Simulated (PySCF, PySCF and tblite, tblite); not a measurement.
# C₆H₆O₂: conformers and averaged spectra, part 2 of 2

PySCF and tblite. Atoms count from 0.

## Step 7: The ensemble: properties at CAM-B3LYP/pcSseg-1 in chloroform

Job settings and geometry (Å):

```
{"job": {"study": "conf", "smiles": "CC(=O)c1ccoc1", "search": {"seed": 8453, "n_embed": 60, "ff_keep": 14, "window": 3.0, "nmax": 10, "temps": [150, 200, 250, 298.15, 400], "t_ref": 298.15, "order": 0.002}, "level": {"nmr": {"xc": "CAM-B3LYP", "basis": "pcSseg-1", "solvent": "chloroform"}, "j": {"xc": "B3LYP", "basis": {"default": "6-31G*", "H": "pcJ-1"}, "nuclei": ["H", "F", "P", "Si", "B"]}}, "kind": "conf"}, "charge": 0, "multiplicity": 1}
C     -2.172265    -0.497861    -0.048586
C     -1.154178     0.506745     0.436160
O     -1.460781     1.493879     1.063678
C      0.241714     0.204284     0.092949
C      1.374567     1.001007     0.442171
C      2.454041     0.359728    -0.068898
O      2.079888    -0.768033    -0.705296
C      0.753234    -0.860039    -0.607476
H     -3.167122    -0.184618     0.256339
H     -2.130602    -0.571968    -1.132703
H     -1.954230    -1.476771     0.371744
H      1.347540     1.915361     0.996414
H      3.501160     0.587508    -0.052828
H      0.286356    -1.709695    -1.065835
```

Output:

```text
conformer  sym    E(xTB)   E(DFT)   G(298.15 K)  weight  dipole/D
    1     Cs      0.000    0.352    0.433   0.3251    3.932
    2     Cs      0.730    0.000    0.000   0.6750    3.435

mean shielding (ppm) by class
class atoms           150 K      200 K      250 K   298.15 K      400 K
  0 C  0             154.02    153.943     153.89    153.853    153.802
  1 C  1            -18.994     -19.08    -19.138    -19.179    -19.236
  2 O  2           -273.662   -272.823   -272.248    -271.85   -271.295
  3 C  3             47.678     47.735     47.773       47.8     47.838
  4 C  4             65.025     64.947     64.893     64.856     64.805
  5 C  5             32.067     32.084     32.096     32.104     32.116
  6 O  6             32.693     32.771     32.825     32.862     32.914
  7 C  7             25.957     26.033     26.086     26.122     26.173
  8 H  8,9,10        29.143     29.142     29.142     29.142     29.141
  9 H  11            24.518     24.527     24.532     24.536     24.542
 10 H  12            24.085     24.087     24.089      24.09     24.092
 11 H  13            23.487      23.48     23.475     23.472     23.468
```

The search (ETKDG and KDG, MMFF94s, GFN2-xTB) embedded 60 structures, kept 2 distinct ones after the force field and 2 after xTB; 2 were carried on (window 3.0 kcal/mol at the search's own energies). Energies: CAM-B3LYP/pcSseg-1 in chloroform with D3(BJ).

The conformers at 298 K:

| no. | group | mirror pair | ΔE xTB | ΔE DFT | ΔG | weight (%) | μ (D) | O2–C1–C3–C4 (°) | A, B, C (GHz) |
| --- | --- | --- | --- | --- | --- | --- | --- | --- | --- |
| 1 | Cs | no | 0.00 | 0.35 | 0.43 | 32.5 | 3.93 | 180 | 4.96, 1.56, 1.20 |
| 2 | Cs | no | 0.73 | 0.00 | 0.00 | 67.5 | 3.44 | 0 | 4.95, 1.56, 1.20 |

Energies in kcal/mol. ΔG holds xTB vibrations and rotation, symmetry numbers and mirror pairs.

Weights (%) by temperature:

| no. | 150 K | 200 K | 250 K | 298 K | 400 K |
| --- | --- | --- | --- | --- | --- |
| 2 | 79.9 | 74.2 | 70.2 | 67.5 | 63.7 |
| 1 | 20.1 | 25.8 | 29.8 | 32.5 | 36.3 |

How the weights hang on the way they are made:

| scheme | 2 | 1 | mean μ (D) |
| --- | --- | --- | --- |
| DFT free energy | 68 | 32 | 3.60 |
| DFT energy, symmetry counted | 64 | 36 | 3.61 |
| DFT energy alone | 64 | 36 | 3.61 |
| xTB energy, symmetry counted | 23 | 77 | 3.82 |
| xTB free energy | 25 | 75 | 3.81 |
| lowest conformer only | 100 | 0 | 3.44 |
| equal weights | 50 | 50 | 3.68 |

Shifts against references run at the same level (1H TMS 31.76, 13C TMS 185.7 ppm of shielding), by class of atoms, at 298 K:

| atoms | environment | no. 2 | no. 1 | average |
| --- | --- | --- | --- | --- |
| C1 | ketone carbonyl carbon | 204.4 | 205.9 | 204.9 |
| C7 | aromatic CH next to the ring oxygen | 160.0 | 158.7 | 159.6 |
| C5 | aromatic CH next to the ring oxygen | 153.7 | 153.4 | 153.6 |
| C3 | substituted aromatic carbon | 138.3 | 137.3 | 137.9 |
| C4 | aromatic CH | 120.4 | 121.8 | 120.9 |
| C0 | methyl carbon α to a carbonyl | 31.5 | 32.8 | 31.9 |
| H13 | hydrogen on an aromatic CH next to the ring oxygen | 8.25 | 8.37 | 8.29 |
| H12 | hydrogen on an aromatic CH next to the ring oxygen | 7.68 | 7.64 | 7.67 |
| H11 | hydrogen on an aromatic CH | 7.27 | 7.13 | 7.23 |
| H8, H9, H10 | hydrogen on a methyl carbon α to a carbonyl | 2.62 | 2.63 | 2.62 |
| O2 | ketone oxygen | -276.6 (σ) | -262.0 (σ) | -271.9 (σ) |
| O6 | aromatic ring oxygen | 32.4 (σ) | 33.8 (σ) | 32.9 (σ) |

Couplings (Hz, B3LYP/6-31G*+pcJ-1; one pair named for each class), from conformers that hold 100 % of the weight:

| pair | bonds | no. 2 | no. 1 | average |
| --- | --- | --- | --- | --- |
| H8–H9 | 2 | -15.4 | -15.4 | -15.4 |
| H11–H12 | 3 | 2.0 | 2.1 | 2.1 |
| H12–H13 | 4 | 0.8 | 1.1 | 0.9 |

Effective distances for nuclear Overhauser effects, ⟨r⁻⁶⟩^(−1/6) over all pairs of two classes (Å): H11···H12 2.73; H8···H13 3.02; H8···H11 3.33.

## Step 8: Shieldings, conformer 1: PBE0/6-31++G**

Job settings and geometry (Å):

```
{"job": {"xc": "PBE0", "basis": "6-31++G**", "kind": "nmr", "pop": false}, "charge": 0, "multiplicity": 1}
C      2.059139     0.530132     0.546413
C      1.198960    -0.678343     0.273128
O      1.645868    -1.801887     0.217395
C     -0.229402    -0.400888     0.076877
C     -0.923425     0.846134     0.107503
C     -2.226079     0.552569    -0.133180
O     -2.392658    -0.772263    -0.309797
C     -1.196235    -1.341516    -0.183709
H      3.093443     0.223916     0.676846
H      1.987889     1.227406    -0.285553
H      1.711549     1.032557     1.446506
H     -0.509071     1.816710     0.283482
H     -3.099482     1.170273    -0.202333
H     -1.121173    -2.405272    -0.292255
```

Output:

```text
coarse grid: 12408 points
cycle   1  E = -382.1826102209  dE =  1.634e+00  |g| = 8.087e-01  |ddm| = 5.821e+00
cycle   2  E = -381.7819391222  dE =  4.007e-01  |g| = 1.618e+00  |ddm| = 1.605e+01
cycle   3  E = -382.3156462982  dE = -5.337e-01  |g| = 1.974e-01  |ddm| = 1.448e+01
cycle   4  E = -382.3234209865  dE = -7.775e-03  |g| = 7.888e-02  |ddm| = 5.978e-01
cycle   5  E = -382.3247067411  dE = -1.286e-03  |g| = 2.606e-02  |ddm| = 2.080e-01
cycle   6  E = -382.3248713257  dE = -1.646e-04  |g| = 8.011e-03  |ddm| = 7.729e-02
cycle   7  E = -382.3248830468  dE = -1.172e-05  |g| = 3.630e-03  |ddm| = 1.989e-02
cycle   8  E = -382.3248857015  dE = -2.655e-06  |g| = 7.406e-04  |ddm| = 1.327e-02
final grid: 121896 points
cycle   9  E = -382.2542742275  dE = -1.943e-05  |g| = 1.345e-02  |ddm| = 1.818e-01
cycle  10  E = -382.2541851788  dE =  8.905e-05  |g| = 2.521e-02  |ddm| = 8.024e-02
cycle  11  E = -382.2543102006  dE = -1.250e-04  |g| = 2.905e-03  |ddm| = 6.614e-02
cycle  12  E = -382.2543120393  dE = -1.839e-06  |g| = 3.844e-04  |ddm| = 7.486e-03
cycle  13  E = -382.2543120686  dE = -2.935e-08  |g| = 1.338e-04  |ddm| = 1.709e-03
cycle  14  E = -382.2543120727  dE = -4.089e-09  |g| = 2.419e-05  |ddm| = 4.043e-04
cycle  15  E = -382.2543120728  dE = -1.060e-10  |g| = 1.247e-05  |ddm| = 1.673e-04
converged SCF energy = -382.2543120728

GIAO shielding tensors (ppm)
atom      isotropic    diamagn.    paramagn.     s11        s22        s33       span
  0 C      168.968     252.992     -84.024    152.722    154.047    200.135     47.412
  1 C       13.095     253.825    -240.730    -66.673    -10.263    116.221    182.894
  2 O     -222.147     393.127    -615.275   -723.358   -301.279    358.195   1081.553
  3 C       71.908     265.472    -193.564      5.015     62.584    148.124    143.109
  4 C       90.100     257.349    -167.249     11.501     85.996    172.803    161.302
  5 C       60.961     259.531    -198.570     -6.284     68.760    120.408    126.692
  6 O       65.286     384.618    -319.332    -68.701    -18.255    282.815    351.517
  7 C       55.426     267.560    -212.133    -10.649     50.184    126.744    137.393
  8 H       29.764      28.823       0.941     26.331     28.283     34.677      8.346
  9 H       29.290      31.072      -1.782     25.804     29.734     32.332      6.527
 10 H       29.289      30.783      -1.494     25.800     29.737     32.330      6.530
 11 H       24.825      30.929      -6.104     22.937     23.853     27.685      4.748
 12 H       24.239      30.138      -5.900     21.273     25.485     25.958      4.684
 13 H       23.431      30.691      -7.260     20.231     24.271     25.792      5.561
```

Run time: 18 s. Hardware: 1 thread of Arm Neoverse V1, shared host; peak memory 0.88 GiB.

This run: HOMO -7.07 eV, LUMO -1.28 eV; dipole 3.29 D.

## Step 9: Single-point energy, conformer 1: BHandHLYP/def2-SVP

Changed since step 8:

```diff
@@ -1,2 +1,2 @@
-{"job": {"xc": "PBE0", "basis": "6-31++G**", "kind": "nmr", "pop": false}, "charge": 0, "multiplicity": 1}
+{"job": {"xc": "BHandHLYP", "basis": "def2-SVP", "kind": "sp"}, "charge": 0, "multiplicity": 1}
 C      2.059139     0.530132     0.546413
```

Output:

```text
coarse grid: 12408 points
cycle   1  E = -381.9507194439  dE =  1.846e+00  |g| = 8.441e-01  |ddm| = 4.226e+00
cycle   2  E = -381.8029485164  dE =  1.478e-01  |g| = 1.259e+00  |ddm| = 2.915e+00
cycle   3  E = -382.1065847183  dE = -3.036e-01  |g| = 1.146e-01  |ddm| = 2.072e+00
cycle   4  E = -382.1087857616  dE = -2.201e-03  |g| = 6.764e-02  |ddm| = 1.709e-01
cycle   5  E = -382.1099005790  dE = -1.115e-03  |g| = 1.279e-02  |ddm| = 8.283e-02
cycle   6  E = -382.1099390695  dE = -3.849e-05  |g| = 5.718e-03  |ddm| = 2.387e-02
cycle   7  E = -382.1099468539  dE = -7.784e-06  |g| = 2.178e-03  |ddm| = 8.487e-03
final grid: 121896 points
cycle   8  E = -382.1653162192  dE = -1.972e-05  |g| = 3.483e-03  |ddm| = 2.571e-02
cycle   9  E = -382.1653149796  dE =  1.240e-06  |g| = 4.578e-03  |ddm| = 7.907e-03
cycle  10  E = -382.1653190842  dE = -4.105e-06  |g| = 4.102e-04  |ddm| = 5.178e-03
cycle  11  E = -382.1653191206  dE = -3.642e-08  |g| = 1.851e-04  |ddm| = 5.097e-04
cycle  12  E = -382.1653191274  dE = -6.812e-09  |g| = 8.844e-05  |ddm| = 3.670e-04
cycle  13  E = -382.1653191293  dE = -1.889e-09  |g| = 1.927e-05  |ddm| = 1.127e-04
cycle  14  E = -382.1653191294  dE = -1.202e-10  |g| = 8.405e-06  |ddm| = 6.353e-05
converged SCF energy = -382.1653191294
```

Run time: 5.7 s. Hardware: 1 thread of Arm Neoverse V1, shared host; peak memory 0.69 GiB.

This run: HOMO -7.87 eV, LUMO 0.08 eV; dipole 3.17 D.

## Step 10: Shieldings, conformer 2: PBE0/6-31++G**

Job settings and geometry (Å):

```
{"job": {"xc": "PBE0", "basis": "6-31++G**", "kind": "nmr", "pop": false}, "charge": 0, "multiplicity": 1}
C     -2.172265    -0.497861    -0.048586
C     -1.154178     0.506745     0.436160
O     -1.460781     1.493879     1.063678
C      0.241714     0.204284     0.092949
C      1.374567     1.001007     0.442171
C      2.454041     0.359728    -0.068898
O      2.079888    -0.768033    -0.705296
C      0.753234    -0.860039    -0.607476
H     -3.167122    -0.184618     0.256339
H     -2.130602    -0.571968    -1.132703
H     -1.954230    -1.476771     0.371744
H      1.347540     1.915361     0.996414
H      3.501160     0.587508    -0.052828
H      0.286356    -1.709695    -1.065835
```

Output:

```text
coarse grid: 12408 points
cycle   1  E = -382.1802142324  dE =  1.632e+00  |g| = 8.153e-01  |ddm| = 5.934e+00
cycle   2  E = -381.7367101090  dE =  4.435e-01  |g| = 1.671e+00  |ddm| = 1.250e+01
cycle   3  E = -382.3167340461  dE = -5.800e-01  |g| = 1.992e-01  |ddm| = 1.147e+01
cycle   4  E = -382.3247237811  dE = -7.990e-03  |g| = 7.910e-02  |ddm| = 5.510e-01
cycle   5  E = -382.3259000329  dE = -1.176e-03  |g| = 2.333e-02  |ddm| = 1.677e-01
cycle   6  E = -382.3260064476  dE = -1.064e-04  |g| = 6.132e-03  |ddm| = 4.708e-02
cycle   7  E = -382.3260129147  dE = -6.467e-06  |g| = 2.777e-03  |ddm| = 2.566e-02
final grid: 121896 points
cycle   8  E = -382.2548346913  dE = -3.564e-06  |g| = 1.583e-02  |ddm| = 2.050e-01
cycle   9  E = -382.2546922731  dE =  1.424e-04  |g| = 3.094e-02  |ddm| = 7.739e-02
cycle  10  E = -382.2548858790  dE = -1.936e-04  |g| = 2.320e-03  |ddm| = 5.414e-02
cycle  11  E = -382.2548870687  dE = -1.190e-06  |g| = 4.029e-04  |ddm| = 6.160e-03
cycle  12  E = -382.2548870951  dE = -2.635e-08  |g| = 1.830e-04  |ddm| = 9.869e-04
cycle  13  E = -382.2548871014  dE = -6.311e-09  |g| = 6.083e-05  |ddm| = 6.679e-04
cycle  14  E = -382.2548871023  dE = -8.872e-10  |g| = 1.711e-05  |ddm| = 3.530e-04
converged SCF energy = -382.2548871023

GIAO shielding tensors (ppm)
atom      isotropic    diamagn.    paramagn.     s11        s22        s33       span
  0 C      170.082     252.627     -82.545    151.655    155.232    203.359     51.704
  1 C       14.654     254.066    -239.412    -64.645    -10.106    118.713    183.358
  2 O     -239.444     397.657    -637.101   -775.217   -300.778    357.662   1132.879
  3 C       70.714     266.189    -195.475     16.087     49.264    146.791    130.704
  4 C       89.617     261.118    -171.501      5.936     85.215    177.701    171.765
  5 C       60.222     256.706    -196.484     -9.029     68.151    121.545    130.574
  6 O       66.069     390.070    -324.001    -66.426     -1.426    266.057    332.483
  7 C       56.530     265.322    -208.792     -7.639     51.400    125.829    133.468
  8 H       29.737      29.094       0.643     26.222     28.307     34.682      8.461
  9 H       29.295      31.601      -2.307     25.755     29.714     32.416      6.661
 10 H       29.296      31.620      -2.324     25.754     29.722     32.410      6.656
 11 H       24.454      28.065      -3.611     21.974     24.770     26.618      4.644
 12 H       24.189      28.346      -4.157     21.263     25.547     25.755      4.492
 13 H       23.708      34.326     -10.618     20.870     23.418     26.837      5.967
```

It took 18 s on 1 thread of Arm Neoverse V1, shared host; peak memory 0.86 GiB.

This run: HOMO -7.15 eV, LUMO -1.33 eV; dipole 2.79 D.

## Step 11: Single-point energy, conformer 2: BHandHLYP/def2-SVP

Changed since step 10:

```diff
@@ -1,2 +1,2 @@
-{"job": {"xc": "PBE0", "basis": "6-31++G**", "kind": "nmr", "pop": false}, "charge": 0, "multiplicity": 1}
+{"job": {"xc": "BHandHLYP", "basis": "def2-SVP", "kind": "sp"}, "charge": 0, "multiplicity": 1}
 C     -2.172265    -0.497861    -0.048586
```

Output:

```text
coarse grid: 12408 points
cycle   1  E = -381.9481104339  dE =  1.844e+00  |g| = 8.505e-01  |ddm| = 4.217e+00
cycle   2  E = -381.7798470816  dE =  1.683e-01  |g| = 1.297e+00  |ddm| = 2.956e+00
cycle   3  E = -382.1078341891  dE = -3.280e-01  |g| = 1.088e-01  |ddm| = 2.127e+00
cycle   4  E = -382.1099129659  dE = -2.079e-03  |g| = 6.422e-02  |ddm| = 1.500e-01
cycle   5  E = -382.1108085949  dE = -8.956e-04  |g| = 1.068e-02  |ddm| = 7.143e-02
cycle   6  E = -382.1108372173  dE = -2.862e-05  |g| = 3.908e-03  |ddm| = 1.992e-02
cycle   7  E = -382.1108415781  dE = -4.361e-06  |g| = 1.273e-03  |ddm| = 8.506e-03
final grid: 121896 points
cycle   8  E = -382.1657515835  dE = -1.914e-05  |g| = 3.132e-03  |ddm| = 2.011e-02
cycle   9  E = -382.1657512029  dE =  3.807e-07  |g| = 3.687e-03  |ddm| = 6.508e-03
cycle  10  E = -382.1657539778  dE = -2.775e-06  |g| = 6.103e-04  |ddm| = 4.480e-03
cycle  11  E = -382.1657540533  dE = -7.545e-08  |g| = 1.612e-04  |ddm| = 6.709e-04
cycle  12  E = -382.1657540591  dE = -5.861e-09  |g| = 4.960e-05  |ddm| = 3.200e-04
cycle  13  E = -382.1657540597  dE = -6.271e-10  |g| = 1.509e-05  |ddm| = 8.990e-05
converged SCF energy = -382.1657540597
```

Run time: 5.3 s. Hardware: 1 thread of Arm Neoverse V1, shared host; peak memory 0.69 GiB.

Key values: HOMO -7.96 eV, LUMO -0.01 eV; dipole 2.66 D.

## Step 12: Averages: properties at PBE0/6-31++G**

Job settings and geometry (Å):

```
{"job": {"study": "conf", "smiles": "CC(=O)c1ccoc1", "search": {"seed": 8453, "n_embed": 60, "ff_keep": 14, "window": 3.0, "nmax": 10, "temps": [150, 200, 250, 298.15, 400], "t_ref": 298.15, "order": 0.002}, "level": {"nmr": {"xc": "PBE0", "basis": "6-31++G**"}, "sp": {"xc": "BHandHLYP", "basis": "def2-SVP"}, "change": "PBE0/6-31++G**; energies BHandHLYP/def2-SVP", "top": 4}, "kind": "conf"}, "charge": 0, "multiplicity": 1}
C     -2.172265    -0.497861    -0.048586
C     -1.154178     0.506745     0.436160
O     -1.460781     1.493879     1.063678
C      0.241714     0.204284     0.092949
C      1.374567     1.001007     0.442171
C      2.454041     0.359728    -0.068898
O      2.079888    -0.768033    -0.705296
C      0.753234    -0.860039    -0.607476
H     -3.167122    -0.184618     0.256339
H     -2.130602    -0.571968    -1.132703
H     -1.954230    -1.476771     0.371744
H      1.347540     1.915361     0.996414
H      3.501160     0.587508    -0.052828
H      0.286356    -1.709695    -1.065835
```

Output:

```text
conformer  sym    E(xTB)   E(DFT)   G(298.15 K)  weight  dipole/D
    1     Cs      0.000    0.260    0.341   0.3601    3.172
    2     Cs      0.730    0.000    0.000   0.6399    2.656

mean shielding (ppm) by class
class atoms           150 K      200 K      250 K   298.15 K      400 K
  0 C  0            169.798    169.742    169.705    169.681    169.647
  1 C  1             14.257     14.178     14.127     14.093     14.046
  2 O  2           -235.033   -234.164   -233.598   -233.216   -232.692
  3 C  3             71.019     71.079     71.118     71.144      71.18
  4 C  4              89.74     89.765     89.781     89.791     89.806
  5 C  5             60.411     60.448     60.472     60.488     60.511
  6 O  6             65.869      65.83     65.804     65.787     65.763
  7 C  7             56.248     56.193     56.157     56.132     56.099
  8 H  8,9,10        29.444     29.444     29.444     29.444     29.444
  9 H  11            24.549     24.567     24.579     24.588     24.599
 10 H  12            24.201     24.204     24.205     24.207     24.208
 11 H  13            23.638     23.624     23.615     23.609       23.6
```

Hardware: 1 thread of Arm Neoverse V1, shared host.

Against the first level, at 298 K (shieldings, ppm; largest changes first):

| atoms | CAM-B3LYP/pcSseg-1 in chloroform | PBE0/6-31++G** | change |
| --- | --- | --- | --- |
| O2 | -271.9 | -233.2 | +38.6 |
| C1 | -19.2 | 14.1 | +33.3 |
| O6 | 32.9 | 65.8 | +32.9 |
| C7 | 26.1 | 56.1 | +30.0 |
| C5 | 32.1 | 60.5 | +28.4 |
| C4 | 64.9 | 89.8 | +24.9 |
| C3 | 47.8 | 71.1 | +23.3 |
| C0 | 153.9 | 169.7 | +15.8 |
| H8, H9, H10 | 29.14 | 29.44 | +0.30 |
| H13 | 23.47 | 23.61 | +0.14 |

Weights: from CAM-B3LYP/pcSseg-1 in chloroform energies 1: 33 %, 2: 67 %; from BHandHLYP/def2-SVP energies 1: 36 %, 2: 64 % (with a dispersion term where the level has one and the same thermal terms, so they don't follow from the SCF energies alone).

## Step 13: Results

The summary covers parts 1 to 2.

| quantity | value |
| --- | --- |
| conformers | 2; the first in weight is no. 2 (Cs), 67 % at 298 K |
| root-mean-square dipole | 3.60 D |
| averaged 13C shifts (CAM-B3LYP/pcSseg-1 in chloroform) | 204.9, 159.6, 153.6, 137.9, 120.9, 31.9 ppm |
| averaged 1H shifts (CAM-B3LYP/pcSseg-1 in chloroform) | 8.29, 7.67, 7.23, 2.62 ppm |

In words: Conformer 2 leads with 67 % at 298 K, and its share goes from 80 % at 150 K to 64 % at 400 K. xTB puts no. 1 lowest, DFT no. 2. Among conformers over 5 %, C1 differs by 1.5 ppm, while the average moves by 0.2 ppm from 150 to 400 K. Between CAM-B3LYP/pcSseg-1 in chloroform and PBE0/6-31++G**, O2 changes most, by 38.6 ppm of raw shielding; the energies behind both averages, dispersion terms included where typed, rank the same conformer first.
